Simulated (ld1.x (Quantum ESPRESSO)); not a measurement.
**N: generating and testing a PAW potential**

Task: generate the file, and judge it by its errors in other configurations, its logarithmic derivatives, its ghosts and its cutoff.

The numbers are computed with ld1.x (Quantum ESPRESSO) 7.5 (PBEsol, scalar-relativistic, spin-unpolarised reference atom).

### 1 Settings

Typed settings, in words:

```
element                 : nitrogen (N, Z = 7)
type                    : PAW
frozen core             : [He]
valence charge          : 5
reference configuration : 2s2 2p3
partial waves           : 2s (bound): rcut 0.75, rcutus 0.85 bohr; 2s channel at 0.05 Ry: rcut 0.75, rcutus 0.85 bohr; 2p (bound): rcut 1.30, rcutus 1.70 bohr; 2p channel at 4.6 Ry: rcut 1.30, rcutus 1.70 bohr; 3d channel at -0.1 Ry: rcut 1.45, rcutus 1.75 bohr; 3d channel at 1.3 Ry: rcut 1.45, rcutus 1.75 bohr
local potential         : all-electron potential smoothed inside 0.90 bohr (lloc = -1)
core correction         : not asked for
augmentation charge     : PSQ, radius 0.75 bohr
```

The outer shells as boxes (Hund's rule for the drawing; the calculation is spin-unpolarised):

```
[He] core
2s [↑↓]
2p [↑ ][↑ ][↑ ]
```

The nodes and maxima of the atom's own shells, from an earlier all-electron run, set the scale for the radii.

All-electron outer shells of the reference configuration (PBEsol, scalar-relativistic, ld1.x):

```
shell  level (eV)  outermost node (bohr)  outermost maximum (bohr)
   1s     -383.09                      –                      0.15
   2s      -18.46                   0.32                      1.02
   2p       -7.04                      –                      0.98
```

### 2 Generation

File N.in:

```
 &input
   title='N', zed=7., rel=1, dft='PBESOL', iswitch=3,
   config='[He] 2s2 2p3 3d-2',
   nld=3, rlderiv=1.90, eminld=-3.0, emaxld=5.0, deld=0.02
 /
 &inputp
   pseudotype=3, lpaw=.true., tm=.true., lloc=-1, rcloc=0.90,
   nlcc=.false.,
   which_augfun='PSQ', rmatch_augfun=0.75,
   file_pseudopw='N.UPF', file_wfcaegen='ae.wfc', file_wfcncgen='nc.wfc', file_beta='beta', file_chi='chi', file_wfcusgen='us.wfc'
 /
6
2S  1  0   2.00   0.00  0.75  0.85  0.0
2S  1  0   0.00   0.05  0.75  0.85  0.0
2P  2  1   3.00   0.00  1.30  1.70  0.0
2P  2  1   0.00   4.60  1.30  1.70  0.0
3D  3  2  -2.00  -0.10  1.45  1.75  0.0
3D  3  2  -2.00   1.30  1.45  1.75  0.0
 &test
   configts(1)='2s2 2p3'
 /
```

Launch:

```sh
$ ld1.x < N.in > N.out
```

Output in N.out (without the banner and most projector matrices):

```text
     Program LD1 v.7.5
     --------------------------- All-electron run ----------------------------

     N
     scalar relativistic calculation

     atomic number is  7.00
     dft =PBESOL   lsd =0 sic =0 latt =0  beta=0.20 tr2=1.0E-14
     Exchange-correlation= PBESOL
                           (   1   4  10   8   0   0   0)
     mesh =1085 r(mesh) =  99.89202 a.u. xmin = -7.00 dx = 0.01250
     1 Ry =  13.60569312 eV, c = 137.03599908

     n l     nl                  e(Ry)          e(Ha)          e(eV)
     1 0     1S 1( 2.00)       -28.1565       -14.0782      -383.0885
     2 0     2S 1( 2.00)        -1.3565        -0.6782       -18.4557
     2 1     2P 1( 3.00)        -0.5171        -0.2586        -7.0361

     final scf error:  8.8E-15 reached in  32 iterations

     Etot =    -108.483644 Ry,     -54.241822 Ha,   -1475.995173 eV

     Ekin =     108.209120 Ry,      54.104560 Ha,    1472.260086 eV
     Encl =    -255.679607 Ry,    -127.839804 Ha,   -3478.698271 eV
     Eh   =      51.672015 Ry,      25.836008 Ha,     703.033585 eV
     Exc  =     -12.685173 Ry,      -6.342587 Ha,    -172.590572 eV

     normalization and overlap integrals

     s(1S/1S) =  1.000000  <r> =   0.2302  <r2> =    0.0717  r(max) =   0.1483
     s(2S/2S) =  1.000000  <r> =   1.3234  <r2> =    2.1269  r(max) =   1.0167
     s(2P/2P) =  1.000000  <r> =   1.4836  <r2> =    2.9125  r(max) =   0.9793

     ------------------------ End of All-electron run ------------------------

     --------------------- Generating PAW atomic setup --------------------

      Generating local potential from pseudized AE potential:
      Matching radius rcloc =   0.9000

      Local pseudo, rcloc= 0.909 Estimated cut-off energy=    29.03 Ry

      Computing core charge for PAW:

       r > 0.41 : true rho core
       r < 0.41 : rho core = a sin(br)/r    a=   7.81  b=   6.25

      Integrated core pseudo-charge :   0.74
      Wfc-us  2S rcutus= 0.843  Estimated cut-off energy=    59.85 Ry
      Wfc-us  2S rcutus= 0.843  Estimated cut-off energy=    61.85 Ry
      Wfc-us  2P rcutus= 1.697  Estimated cut-off energy=    27.20 Ry
      Wfc-us  2P rcutus= 1.697  Estimated cut-off energy=    24.49 Ry
      Wfc-us  3D rcutus= 1.740  Estimated cut-off energy=    33.42 Ry
      Wfc-us  3D rcutus= 1.740  Estimated cut-off energy=    34.75 Ry

     Required augmentation: PSQ   radius:    0.750000

     Q pseudized with Bessel functions
     Expected ecutrho=     670.5451 due to l1=  2   l2=  2

     Estimated PAW energy =  -27.169503 Ryd

     The PAW screened D coefficients
     1.16358     1.32317     0.00000     0.00000     0.00000     0.00000
     1.32317     1.50377     0.00000     0.00000     0.00000     0.00000
     0.00000     0.00000    -0.37719    -0.00988     0.00000     0.00000
     0.00000     0.00000    -0.00988     0.71170     0.00000     0.00000
     0.00000     0.00000     0.00000     0.00000    -0.00222    -0.00435
     0.00000     0.00000     0.00000     0.00000    -0.00435    -0.00418

     The PAW descreened D coefficients (US)
     1.15134     1.28396     0.00000     0.00000     0.00000     0.00000
     1.28396     1.43130     0.00000     0.00000     0.00000     0.00000
     0.00000     0.00000     1.18930     1.68781     0.00000     0.00000
     0.00000     0.00000     1.68781     2.18877     0.00000     0.00000
     0.00000     0.00000     0.00000     0.00000    -0.00372    -0.00158
     0.00000     0.00000     0.00000     0.00000    -0.00158     0.00456

     ------------------- End of pseudopotential generation -------------------

     [... the all-electron block is printed once more ...]


     Computing logarithmic derivative in   1.91144
     Computing logarithmic derivative in   1.91144
     Computing the partial wave expansion
     R is outside the sphere for l=    0 j= 0.00
     R is outside the sphere for l=    0 j= 0.00
     R is outside the sphere for l=    1 j= 0.00
     R is outside the sphere for l=    1 j= 0.00
     R is outside the sphere for l=    2 j= 0.00
     R is outside the sphere for l=    2 j= 0.00

     ---------------------- Testing the pseudopotential ----------------------

     N
     scalar relativistic calculation

     atomic number is  7.00   valence charge is  5.00
     dft = SLA  PW   PSX  PSC   lsd =0 sic =0 latt =0  beta=0.20 tr2=1.0E-14
     mesh =1085 r(mesh) =  99.89202 xmin = -7.00 dx = 0.01250

     n l     nl             e AE (Ry)        e PS (Ry)    De AE-PS (Ry)
     1 0     2S   1( 2.00)       -1.35647       -1.35649        0.00002
     2 1     2P   1( 3.00)       -0.51714       -0.51714        0.00000

     eps = 6.9E-15  iter =  4

     Etot =    -108.483644 Ry,     -54.241822 Ha,   -1475.995173 eV
     Etotps =   -27.169551 Ry,     -13.584775 Ha,    -369.660570 eV

     Ekin =      20.386559 Ry,      10.193280 Ha,     277.373269 eV
     Encl =     -51.185087 Ry,     -25.592543 Ha,    -696.408581 eV
     Ehrt =      16.314149 Ry,       8.157074 Ha,     221.965303 eV
     Ecxc =     -12.685172 Ry,      -6.342586 Ha,    -172.590560 eV

     ---------------------- End of pseudopotential test ----------------------
```

It took 2.8 s on 1 thread, shared host. (Generation and the later configuration tests together.)

Partial waves on a coarse radial grid (AE all-electron, PS pseudo):

| r (bohr) | 2s AE | 2s PS | 2p AE | 2p PS |
| --- | --- | --- | --- | --- |
| 0.088 | -0.3703 | 0.0778 | 0.0584 | 0.0119 |
| 0.175 | -0.3376 | 0.1594 | 0.1758 | 0.0463 |
| 0.262 | -0.1502 | 0.2490 | 0.3053 | 0.1007 |
| 0.350 | 0.0816 | 0.3486 | 0.4272 | 0.1722 |
| 0.438 | 0.3026 | 0.4550 | 0.5311 | 0.2552 |
| 0.525 | 0.4890 | 0.5620 | 0.6144 | 0.3430 |
| 0.612 | 0.6370 | 0.6638 | 0.6787 | 0.4309 |
| 0.700 | 0.7479 | 0.7538 | 0.7257 | 0.5146 |
| 0.788 | 0.8235 | 0.8238 | 0.7566 | 0.5885 |
| 0.875 | 0.8687 | 0.8687 | 0.7737 | 0.6484 |
| 0.962 | 0.8897 | 0.8897 | 0.7797 | 0.6932 |
| 1.050 | 0.8917 | 0.8917 | 0.7768 | 0.7226 |
| 1.138 | 0.8788 | 0.8788 | 0.7668 | 0.7367 |
| 1.225 | 0.8550 | 0.8550 | 0.7514 | 0.7371 |
| 1.312 | 0.8234 | 0.8234 | 0.7320 | 0.7268 |
| 1.400 | 0.7860 | 0.7860 | 0.7094 | 0.7084 |
| 1.487 | 0.7456 | 0.7456 | 0.6850 | 0.6851 |
| 1.575 | 0.7028 | 0.7028 | 0.6588 | 0.6590 |
| 1.662 | 0.6598 | 0.6598 | 0.6321 | 0.6322 |
| 1.750 | 0.6164 | 0.6164 | 0.6048 | 0.6048 |
| 1.838 | 0.5739 | 0.5739 | 0.5773 | 0.5773 |
| 1.925 | 0.5331 | 0.5331 | 0.5504 | 0.5504 |
| 2.012 | 0.4940 | 0.4940 | 0.5240 | 0.5240 |
| 2.100 | 0.4563 | 0.4563 | 0.4978 | 0.4978 |
| 2.188 | 0.4206 | 0.4206 | 0.4724 | 0.4724 |
| 2.275 | 0.3874 | 0.3874 | 0.4481 | 0.4481 |

### 3 Transferability test

File N.test.in:

```
 &input
   title='N', zed=7., rel=1, dft='PBESOL', iswitch=2,
   config='[He] 2s2 2p3 3d-2'
 /
 &test
   file_pseudo='N.UPF', nconf=8,
   configts(1)='2s2 2p3',
   configts(2)='2s2 2p2',
   configts(3)='2s2 2p1',
   configts(4)='2s2 2p0',
   configts(5)='2s1 2p0',
   configts(6)='2s2 2p2.5',
   configts(7)='2s2 2p3.3',
   configts(8)='2s1 2p4'
 /
```

Launch:

```sh
$ ld1.x < N.test.in > N.test.out
```

N.test.out, the pseudopotential blocks:

```text
     ---------------------- Testing the pseudopotential ----------------------

     N
     scalar relativistic calculation

     atomic number is  7.00   valence charge is  5.00
     dft =SLA  PW   PSX  PSC   lsd =0 sic =0 latt =0  beta=0.20 tr2=1.0E-14
     mesh =1085 r(mesh) =  99.89202 xmin = -7.00 dx = 0.01250

     n l     nl             e AE (Ry)        e PS (Ry)    De AE-PS (Ry)
     1 0     2S   1( 2.00)       -1.35647       -1.35649        0.00002
     2 1     2P   1( 3.00)       -0.51714       -0.51714        0.00000

     eps = 3.1E-15  iter =  4

     Etot =    -108.483644 Ry,     -54.241822 Ha,   -1475.995173 eV
     Etotps =   -27.169551 Ry,     -13.584775 Ha,    -369.660566 eV

     Ekin =      20.386559 Ry,      10.193280 Ha,     277.373272 eV
     Encl =     -51.185087 Ry,     -25.592543 Ha,    -696.408582 eV
     Ehrt =      16.314149 Ry,       8.157074 Ha,     221.965303 eV
     Ecxc =     -12.685172 Ry,      -6.342586 Ha,    -172.590560 eV

     ---------------------- End of pseudopotential test ----------------------

     ---------------------- Testing the pseudopotential ----------------------

     N
     scalar relativistic calculation

     atomic number is  7.00   valence charge is  5.00
     dft =SLA  PW   PSX  PSC   lsd =0 sic =0 latt =0  beta=0.20 tr2=1.0E-14
     mesh =1085 r(mesh) =  99.89202 xmin = -7.00 dx = 0.01250

     n l     nl             e AE (Ry)        e PS (Ry)    De AE-PS (Ry)
     1 0     2S   1( 2.00)       -2.37440       -2.37405       -0.00035
     2 1     2P   1( 2.00)       -1.51394       -1.51367       -0.00028

     eps = 2.4E-15  iter =  7

     Etot =    -107.489880 Ry,     -53.744940 Ha,   -1462.474316 eV
     Etotps =   -26.175924 Ry,     -13.087962 Ha,    -356.141589 eV
     dEtot_ae =       0.993765 Ry
     dEtot_ps =       0.993627 Ry,   Delta E=       0.000138 Ry

     Ekin =      19.428384 Ry,       9.714192 Ha,     264.336637 eV
     Encl =     -45.253459 Ry,     -22.626729 Ha,    -615.704674 eV
     Ehrt =      11.579573 Ry,       5.789787 Ha,     157.548121 eV
     Ecxc =     -11.930423 Ry,      -5.965211 Ha,    -162.321673 eV

     ---------------------- End of pseudopotential test ----------------------

     ---------------------- Testing the pseudopotential ----------------------

     N
     scalar relativistic calculation

     atomic number is  7.00   valence charge is  5.00
     dft =SLA  PW   PSX  PSC   lsd =0 sic =0 latt =0  beta=0.20 tr2=1.0E-14
     mesh =1085 r(mesh) =  99.89202 xmin = -7.00 dx = 0.01250

     n l     nl             e AE (Ry)        e PS (Ry)    De AE-PS (Ry)
     1 0     2S   1( 2.00)       -3.59861       -3.59857       -0.00004
     2 1     2P   1( 1.00)       -2.74620       -2.74645        0.00025

     eps = 6.6E-15  iter = 10

     Etot =    -105.377725 Ry,     -52.688863 Ha,   -1433.736989 eV
     Etotps =   -24.063811 Ry,     -12.031906 Ha,    -327.404832 eV
     dEtot_ae =       3.105919 Ry
     dEtot_ps =       3.105739 Ry,   Delta E=       0.000180 Ry

     Ekin =      17.294291 Ry,       8.647145 Ha,     235.300814 eV
     Encl =     -37.396336 Ry,     -18.698168 Ha,    -508.803072 eV
     Ehrt =       7.027557 Ry,       3.513778 Ha,      95.614781 eV
     Ecxc =     -10.989323 Ry,      -5.494661 Ha,    -149.517356 eV

     ---------------------- End of pseudopotential test ----------------------

     ---------------------- Testing the pseudopotential ----------------------

     N
     scalar relativistic calculation

     atomic number is  7.00   valence charge is  5.00
     dft =SLA  PW   PSX  PSC   lsd =0 sic =0 latt =0  beta=0.20 tr2=1.0E-14
     mesh =1085 r(mesh) =  99.89202 xmin = -7.00 dx = 0.01250

     n l     nl             e AE (Ry)        e PS (Ry)    De AE-PS (Ry)
     1 0     2S   1( 2.00)       -4.98722       -4.98805        0.00082
     2 1     2P   1( 0.00)       -4.17580       -4.17643        0.00062

     eps = 6.2E-15  iter = 15

     Etot =    -101.931767 Ry,     -50.965884 Ha,   -1386.852344 eV
     Etotps =   -20.617149 Ry,     -10.308574 Ha,    -280.510596 eV
     dEtot_ae =       6.551877 Ry
     dEtot_ps =       6.552402 Ry,   Delta E=      -0.000525 Ry

     Ekin =      13.752386 Ry,       6.876193 Ha,     187.110737 eV
     Encl =     -27.703990 Ry,     -13.851995 Ha,    -376.931984 eV
     Ehrt =       3.268238 Ry,       1.634119 Ha,      44.466642 eV
     Ecxc =      -9.933782 Ry,      -4.966891 Ha,    -135.155991 eV

     ---------------------- End of pseudopotential test ----------------------

     ---------------------- Testing the pseudopotential ----------------------

     N
     scalar relativistic calculation

     atomic number is  7.00   valence charge is  5.00
     dft =SLA  PW   PSX  PSC   lsd =0 sic =0 latt =0  beta=0.20 tr2=1.0E-14
     mesh =1085 r(mesh) =  99.89202 xmin = -7.00 dx = 0.01250

     n l     nl             e AE (Ry)        e PS (Ry)    De AE-PS (Ry)
     1 0     2S   1( 1.00)       -6.41075       -6.41284        0.00209
     2 1     2P   1( 0.00)       -5.66962       -5.66941       -0.00021

     eps = 2.1E-15  iter = 10

     Etot =     -96.234359 Ry,     -48.117179 Ha,   -1309.335152 eV
     Etotps =   -14.918247 Ry,      -7.459123 Ha,    -202.973090 eV
     dEtot_ae =      12.249286 Ry
     dEtot_ps =      12.251304 Ry,   Delta E=      -0.002018 Ry

     Ekin =       7.704476 Ry,       3.852238 Ha,     104.824736 eV
     Encl =     -14.678285 Ry,      -7.339143 Ha,    -199.708241 eV
     Ehrt =       0.855948 Ry,       0.427974 Ha,      11.645772 eV
     Ecxc =      -8.800386 Ry,      -4.400193 Ha,    -119.735357 eV

     ---------------------- End of pseudopotential test ----------------------

     ---------------------- Testing the pseudopotential ----------------------

     N
     scalar relativistic calculation

     atomic number is  7.00   valence charge is  5.00
     dft =SLA  PW   PSX  PSC   lsd =0 sic =0 latt =0  beta=0.20 tr2=1.0E-14
     mesh =1085 r(mesh) =  99.89202 xmin = -7.00 dx = 0.01250

     n l     nl             e AE (Ry)        e PS (Ry)    De AE-PS (Ry)
     1 0     2S   1( 2.00)       -1.83603       -1.83583       -0.00020
     2 1     2P   1( 2.50)       -0.98296       -0.98278       -0.00019

     eps = 4.3E-15  iter =  7

     Etot =    -108.111540 Ry,     -54.055770 Ha,   -1470.932443 eV
     Etotps =   -26.797480 Ry,     -13.398740 Ha,    -364.598285 eV
     dEtot_ae =       0.372104 Ry
     dEtot_ps =       0.372071 Ry,   Delta E=       0.000033 Ry

     Ekin =      20.037479 Ry,      10.018740 Ha,     272.623792 eV
     Encl =     -48.469174 Ry,     -24.234587 Ha,    -659.456704 eV
     Ehrt =      13.970239 Ry,       6.985119 Ha,     190.074783 eV
     Ecxc =     -12.336024 Ry,      -6.168012 Ha,    -167.840156 eV

     ---------------------- End of pseudopotential test ----------------------

     ---------------------- Testing the pseudopotential ----------------------

     N
     scalar relativistic calculation

     atomic number is  7.00   valence charge is  5.00
     dft =SLA  PW   PSX  PSC   lsd =0 sic =0 latt =0  beta=0.20 tr2=1.0E-14
     mesh =1085 r(mesh) =  99.89202 xmin = -7.00 dx = 0.01250

     n l     nl             e AE (Ry)        e PS (Ry)    De AE-PS (Ry)
     1 0     2S   1( 2.00)       -1.10263       -1.10276        0.00013
     2 1     2P   1( 3.30)       -0.27380       -0.27390        0.00010

     eps = 6.8E-15  iter =  7

     Etot =    -108.601532 Ry,     -54.300766 Ha,   -1477.599118 eV
     Etotps =   -27.287459 Ry,     -13.643730 Ha,    -371.264798 eV
     dEtot_ae =      -0.117888 Ry
     dEtot_ps =      -0.117909 Ry,   Delta E=       0.000021 Ry

     Ekin =      20.487952 Ry,      10.243976 Ha,     278.752787 eV
     Encl =     -52.556303 Ry,     -26.278151 Ha,    -715.064924 eV
     Ehrt =      17.642352 Ry,       8.821176 Ha,     240.036426 eV
     Ecxc =     -12.861461 Ry,      -6.430730 Ha,    -174.989087 eV

     ---------------------- End of pseudopotential test ----------------------

     ---------------------- Testing the pseudopotential ----------------------

     N
     scalar relativistic calculation

     atomic number is  7.00   valence charge is  5.00
     dft =SLA  PW   PSX  PSC   lsd =0 sic =0 latt =0  beta=0.20 tr2=1.0E-14
     mesh =1085 r(mesh) =  99.89202 xmin = -7.00 dx = 0.01250

     n l     nl             e AE (Ry)        e PS (Ry)    De AE-PS (Ry)
     1 0     2S   1( 1.00)       -1.38978       -1.38982        0.00004
     2 1     2P   1( 4.00)       -0.54835       -0.54832       -0.00003

     eps = 9.4E-16  iter =  7

     Etot =    -107.643238 Ry,     -53.821619 Ha,   -1464.560865 eV
     Etotps =   -26.329093 Ry,     -13.164546 Ha,    -358.225554 eV
     dEtot_ae =       0.840406 Ry
     dEtot_ps =       0.840458 Ry,   Delta E=      -0.000052 Ry

     Ekin =      19.454942 Ry,       9.727471 Ha,     264.697976 eV
     Encl =     -49.357655 Ry,     -24.678828 Ha,    -671.545110 eV
     Ehrt =      16.134459 Ry,       8.067230 Ha,     219.520501 eV
     Ecxc =     -12.560839 Ry,      -6.280420 Ha,    -170.898921 eV

     ---------------------- End of pseudopotential test ----------------------
```

Energies count from the reference configuration 2s2 2p3; the error is all-electron less pseudo. The frozen-core shift comes from a second all-electron run, not shown, with the core orbitals held at their reference shape; it is that run's ΔE less the relaxed one.

| valence configuration | charge | ΔE all-electron (eV) | error AE − PS (meV) | frozen-core shift (meV) |
| --- | --- | --- | --- | --- |
| 2s2 2p2 | +1 | 13.521 | +1.9 | +0.2 |
| 2s2 2p1 | +2 | 42.258 | +2.4 | +2.2 |
| 2s2 2p0 | +3 | 89.143 | -7.1 | +13 |
| 2s1 2p0 | +4 | 166.660 | -27 | +41 |
| 2s2 2p2.5 | +0.5 | 5.063 | +0.4 | 0.0 |
| 2s2 2p3.3 | -0.3 | -1.604 | +0.3 | 0.0 |
| 2s1 2p4 | 0 | 11.434 | -0.7 | +0.4 |

### 4 Does it scatter like the atom?

Taken from the files of the generation run. The phase is arctan(r·u′/u) with u = r·R, unwrapped, with energies in Ry. A pole is an energy at which the radial function vanishes at the test radius. The pseudo phase is shifted by a multiple of π to meet the all-electron one at the reference energy. Levels narrower than the energy grid can be missing from the poles. Left out: d, where the overlap operator is not positive , so their phases aren't trusted. The last column is the largest difference on the grid between −1 and +1 Ry.

```tsv
channel	radius (bohr)	reference (Ry)	poles AE	poles PS	window around the reference with phases within 0.05 rad (Ry)	largest difference near zero (rad)
s	1.91	-1.36	-0.43	-0.43	the whole range	0.000
p	1.91	-0.52	0.39	0.38	the whole range	0.002
```

Phases (rad) along the scan:

| E (Ry) | p AE | p PS | s AE | s PS |
| --- | --- | --- | --- | --- |
| -3.00 | 1.230 | 1.229 | 1.116 | 1.116 |
| -2.52 | 1.184 | 1.182 | 0.970 | 0.970 |
| -2.04 | 1.109 | 1.108 | 0.568 | 0.568 |
| -1.56 | 0.966 | 0.964 | -0.615 | -0.615 |
| -1.08 | 0.577 | 0.575 | -1.308 | -1.308 |
| -0.60 | -0.612 | -0.612 | -1.526 | -1.526 |
| -0.12 | -1.335 | -1.336 | -1.633 | -1.633 |
| 0.36 | -1.562 | -1.564 | -1.704 | -1.704 |
| 0.84 | -1.679 | -1.681 | -1.764 | -1.764 |
| 1.32 | -1.764 | -1.766 | -1.822 | -1.823 |
| 1.80 | -1.845 | -1.848 | -1.889 | -1.889 |
| 2.28 | -1.940 | -1.944 | -1.973 | -1.973 |
| 2.76 | -2.073 | -2.078 | -2.094 | -2.095 |
| 3.24 | -2.294 | -2.299 | -2.290 | -2.291 |
| 3.72 | -2.710 | -2.715 | -2.639 | -2.643 |
| 4.20 | -3.377 | -3.379 | -3.209 | -3.215 |
| 4.68 | -3.929 | -3.929 | -3.772 | -3.778 |

### 5 Cutoff and ghost test in a Bessel basis

This step uses the generator's waves and projectors in a separate script. Basis: spherical Bessel functions vanishing at 20 bohr, q² up to the cutoff; potential fixed at the reference.

No cutoffs are read. The overlap operator is not positive in d (lowest eigenvalue -9.378), so the test is not defined there. The ghost test is not conclusive.

### 6 Outcome

| quantity | value |
| --- | --- |
| cutoffs | not determined |
| bound ghosts | not determined |
| largest test error (AE − PS) | -27 meV, for 2s1 2p0 |
| largest phase difference near zero energy, channels read | 0.002 rad |
| lowest eigenvalue of the overlap (Bessel basis) | -9.378 (d) |
| density cutoff estimated by the generator | 671 Ry |

**Reading.** The overlap operator is not positive definite in d, so a plane-wave run would break down once the basis is large enough. By total energies transferability is fair: the largest error is 27 meV on 166.7 eV, for 2s1 2p0. That test lies far up in energy; among those under 40 eV, nearer to bonding, the largest error is 1.9 meV. No cutoffs are read. Ghosts could not be judged. Near zero energy the phases of the channels with partial waves that could be evaluated agree within 0.002 rad.
